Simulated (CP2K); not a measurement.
# [GePH4]− (SMILES [PH-][GeH3]) at AM1

What is the energy change on altering one bond length of [GePH4]− at AM1? 

Program for the calculation: CP2K 2026.2.

5 further runs of the same task are left out: 2 that didn't finish, 3 set aside as unsound or not needed.

### Step 1. Starting point

[GePH4]− has 6 atoms, charge -1, and is taken as a singlet. As SMILES, `[PH-][GeH3]`. Geometry: a GFN2-xTB relaxation, a rough one for these elements and not checked as a minimum.

Bond lengths: P1–Ge2 2.215 Å, P1–H3 1.366 Å, Ge2–H4 1.552 Å, Ge2–H5 1.534 Å, Ge2–H6 1.552 Å. Angles: P1–Ge2–H4 120.6°, P1–Ge2–H5 113.6°, P1–Ge2–H6 120.6°, Ge2–P1–H3 91.4°, H4–Ge2–H5 99.9°, H4–Ge2–H6 98.2°, H5–Ge2–H6 100.1°.

### Step 2. Energy and gradient at AM1

Contents of molecule.inp:

```
&GLOBAL
    PROJECT_NAME molecule
    RUN_TYPE ENERGY_FORCE
    PRINT_LEVEL MEDIUM
&END
&FORCE_EVAL
    METHOD QUICKSTEP
    &DFT
        CHARGE -1
        MULTIPLICITY 1
        # Quickstep
        &QS
            METHOD AM1
            EPS_DEFAULT 1.0E-10
            &SE
                &COULOMB
                    CUTOFF [angstrom] 50
                    RC_RANGE [angstrom] 0
                &END
                &EXCHANGE
                    CUTOFF [angstrom] 50
                    RC_RANGE [angstrom] 0
                &END
            &END
        &END
        # no periodic images
        &POISSON
            PERIODIC NONE
            POISSON_SOLVER ANALYTIC
        &END
        &SCF
            SCF_GUESS ATOMIC
            EPS_SCF 1.0E-06
            MAX_SCF 30
            &OT ON
                MINIMIZER DIIS
                PRECONDITIONER FULL_ALL
            &END
            &OUTER_SCF
                EPS_SCF 1.0E-06
                MAX_SCF 8
            &END
        &END
        &PRINT
            &MOMENTS
                PERIODIC F
                REFERENCE COM
                MAX_MOMENT 1
            &END
            &MO_CUBES
                NLUMO 5
                NHOMO -1
                WRITE_CUBE F
            &END
            &HIRSHFELD OFF
            &END
        &END
    &END
    # structure
    &SUBSYS
        &CELL
            ABC [angstrom] 18.4 19.5 18.1
            PERIODIC NONE
        &END
        &COORD
            P      1.194150    -1.357270     0.385280
            Ge    -0.044370     0.392180    -0.172660
            H      0.108190    -2.000860     0.907060
            H     -1.215640     0.241830    -1.179700
            H      0.748630     1.514330    -0.854520
            H     -0.790970     1.209800     0.914530
        &END
        &TOPOLOGY
            &CENTER_COORDINATES
            &END
        &END
    &END
    # extra output
    &PRINT
        &FORCES ON
        &END
    &END
&END
```

Launch:

```bash
$ OMP_NUM_THREADS=1 cp2k.psmp -i molecule.inp > molecule.out 2>&1
```

The program printed:

```text
CP2K| version string:                                       CP2K version 2026.2
[...]
 GLOBAL| Method name                                                        CP2K
[...]
 GLOBAL| Run type                                                   ENERGY_FORCE
[...]
                             - Atoms:                                          6
[...]
                             - Spherical basis functions:                     12
[...]
 Number of electrons:                                                         14
[...]
     1 OT DIIS     0.15E+00    0.0     0.20364858        -8.4872680539 -8.49E+00
[...]
     4 OT DIIS     0.15E+00    0.0     0.00000060        -9.7303757657 -4.07E-11
  *** SCF run converged in     4 steps ***
  Core-core repulsion energy [eV]:                            356.98816447024944
  Core Hamiltonian energy [eV]:                              -402.95132160885561
  Two-electron integral energy [eV]:                         -437.62766578203849
  Electronic energy [eV]:                                    -621.76515449987482
  Total energy [eV]:                                         -264.77699002962544
  Atomic reference energy [eV]:                               264.92656213995087
  Heat of formation [kcal/mol]:                                 3.44921507775872
[...]
 SE_DIPOLE| Moment [Debye]          5.25058358      -4.58661891       1.04937316
 SE_DIPOLE| Derivative [a.u.]       0.00000000       0.00000000       0.00000000
 *** WARNING in qs_scf_post_se.F:140 :: Printing of MO cube files not ***
 *** implemented for Semi-Empirical method.                           ***
 ENERGY| Total FORCE_EVAL ( QS ) energy [hartree]             -9.730375765741568
 FORCES| Atomic forces [hartree/bohr]
 FORCES|   Atom     x               y               z               |f|
 FORCES|      1 -8.05918917E-03  9.74781086E-04  1.20213513E-03   8.20645216E-03
 FORCES|      2 -1.88631104E-03  7.47014487E-03 -3.18225809E-03   8.33594627E-03
 FORCES|      3  4.06283586E-03 -1.15647872E-03 -2.97553796E-04   4.23469202E-03
 FORCES|      4 -9.05367139E-04 -6.26972952E-03 -1.46487123E-03   6.50192630E-03
 FORCES|      5  6.21599016E-03  1.83212014E-03 -2.06527488E-03   6.80151146E-03
 FORCES|      6  5.72041330E-04 -2.85083786E-03  5.80782287E-03   6.49502227E-03
 FORCES| Sum     0.00000000E+00  1.11022302E-16  8.32667268E-17
 FORCES| Total atomic force                                       1.38777878E-16
[...]
```

Run time: 0.52 s. Hardware: 1 thread of Arm Neoverse V1, shared host.

### Step 3. The distorted shape

Contents of calc.inp:

```
&GLOBAL
  PROJECT calc
  RUN_TYPE ENERGY_FORCE
  PRINT_LEVEL MEDIUM
&END GLOBAL

&FORCE_EVAL
  METHOD QS
  &DFT
    CHARGE -1
    MULTIPLICITY 1
    # Quickstep
    &QS
      METHOD AM1
      EPS_DEFAULT 1.0E-10
      &SE
        &COULOMB
          CUTOFF [angstrom] 50
          RC_RANGE [angstrom] 0
        &END COULOMB
        &EXCHANGE
          CUTOFF [angstrom] 50
          RC_RANGE [angstrom] 0
        &END EXCHANGE
      &END SE
    &END QS
    # no periodic images
    &POISSON
      PERIODIC NONE
      POISSON_SOLVER ANALYTIC
    &END POISSON
    # SCF settings
    &SCF
      SCF_GUESS ATOMIC
      EPS_SCF 1.0E-06
      MAX_SCF 30
      &OT ON
        MINIMIZER DIIS
        PRECONDITIONER FULL_ALL
      &END OT
      &OUTER_SCF
        EPS_SCF 1.0E-06
        MAX_SCF 8
      &END OUTER_SCF
    &END SCF
    &PRINT
      &MOMENTS
        PERIODIC F
        REFERENCE COM
        MAX_MOMENT 1
      &END MOMENTS
      &MO_CUBES
        NLUMO 5
        NHOMO -1
        WRITE_CUBE F
      &END MO_CUBES
      &HIRSHFELD OFF
      &END HIRSHFELD
    &END PRINT
  &END DFT
  # structure
  &SUBSYS
    &CELL
      ABC [angstrom] 18.4 19.6 18.1
      PERIODIC NONE
    &END CELL
    &COORD
      P      1.114873    -1.469452     0.453446
      Ge    -0.123647     0.279998    -0.104494
      H      0.028913    -2.113042     0.975226
      H     -1.294917     0.129648    -1.111534
      H      0.748630     1.514330    -0.854520
      H     -0.870247     1.097618     0.982696
    &END COORD
    &TOPOLOGY
      &CENTER_COORDINATES
      &END CENTER_COORDINATES
    &END TOPOLOGY
  &END SUBSYS
  # extra output
  &PRINT
    &FORCES ON
    &END FORCES
  &END PRINT
&END FORCE_EVAL
```

Launch:

```bash
$ OMP_NUM_THREADS=1 cp2k.psmp -i calc.inp > calc.out 2>&1
```

The program printed:

```text
CP2K| version string:                                       CP2K version 2026.2
[...]
 GLOBAL| Method name                                                        CP2K
[...]
 GLOBAL| Run type                                                   ENERGY_FORCE
[...]
                             - Atoms:                                          6
[...]
                             - Spherical basis functions:                     12
[...]
 Number of electrons:                                                         14
[...]
     1 OT DIIS     0.15E+00    0.0     0.20241911        -8.5078016430 -8.51E+00
[...]
     3 OT DIIS     0.15E+00    0.0     0.00000044        -9.7266844836 -6.09E-11
  *** SCF run converged in     3 steps ***
  Core-core repulsion energy [eV]:                            353.49747449536056
  Core Hamiltonian energy [eV]:                              -402.87493384881066
  Two-electron integral energy [eV]:                         -430.59817156457092
  Electronic energy [eV]:                                    -618.17401963109614
  Total energy [eV]:                                         -264.67654513573552
  Atomic reference energy [eV]:                               264.92656213995087
  Heat of formation [kcal/mol]:                                 5.76552954129788
[...]
 SE_DIPOLE| Moment [Debye]          5.29288771      -4.46306529       0.98354941
 SE_DIPOLE| Derivative [a.u.]       0.00000000       0.00000000       0.00000000
 *** WARNING in qs_scf_post_se.F:140 :: Printing of MO cube files not ***
 *** implemented for Semi-Empirical method.                           ***
 ENERGY| Total FORCE_EVAL ( QS ) energy [hartree]             -9.726684483637754
 FORCES| Atomic forces [hartree/bohr]
 FORCES|   Atom     x               y               z               |f|
 FORCES|      1 -8.17417770E-03  8.75701191E-04  1.27051904E-03   8.31854868E-03
 FORCES|      2  1.62438722E-02  3.18517141E-02 -1.81739228E-02   4.01084348E-02
 FORCES|      3  4.02089255E-03 -1.17470607E-03 -2.79989749E-04   4.19832175E-03
 FORCES|      4 -5.84480040E-04 -6.05127485E-03 -1.46189495E-03   6.25273388E-03
 FORCES|      5 -1.23409788E-02 -2.27421437E-02  1.31019394E-02   2.90028563E-02
 FORCES|      6  8.34871704E-04 -2.75929067E-03  5.54334899E-03   6.24815283E-03
 FORCES| Sum    -8.32667268E-17 -3.36536354E-16  5.55111512E-17
 FORCES| Total atomic force                                       3.51100489E-16
[...]
```

Run time: 0.5 s. Hardware: 1 thread of Arm Neoverse V1, shared host.

### Step 4. Summary of results

At AM1:

| quantity | value |
| --- | --- |
| first shape: total energy | -9.73038 Eh |
| first shape: heat of formation | 3.4 kcal/mol |
| first shape: largest force on an atom | 0.429 eV/Å |
| distorted shape: total energy | -9.72668 Eh |
| distorted shape: heat of formation at this unrelaxed shape | 5.8 kcal/mol |
| distorted shape: largest force on an atom | 2.062 eV/Å |
| energy change with the Ge2–H5 bond stretched from 1.534 to 1.687 Å | 0.100 eV |

What this shows: With the Ge2–H5 bond stretched from 1.534 to 1.687 Å the energy rises by 0.10 eV (9.7 kJ/mol). The first shape isn't relaxed at this level, so the change isn't measured from a minimum. The largest force (first shape) is 0.43 eV/Å: the shape isn't a stationary point for this species at this level.
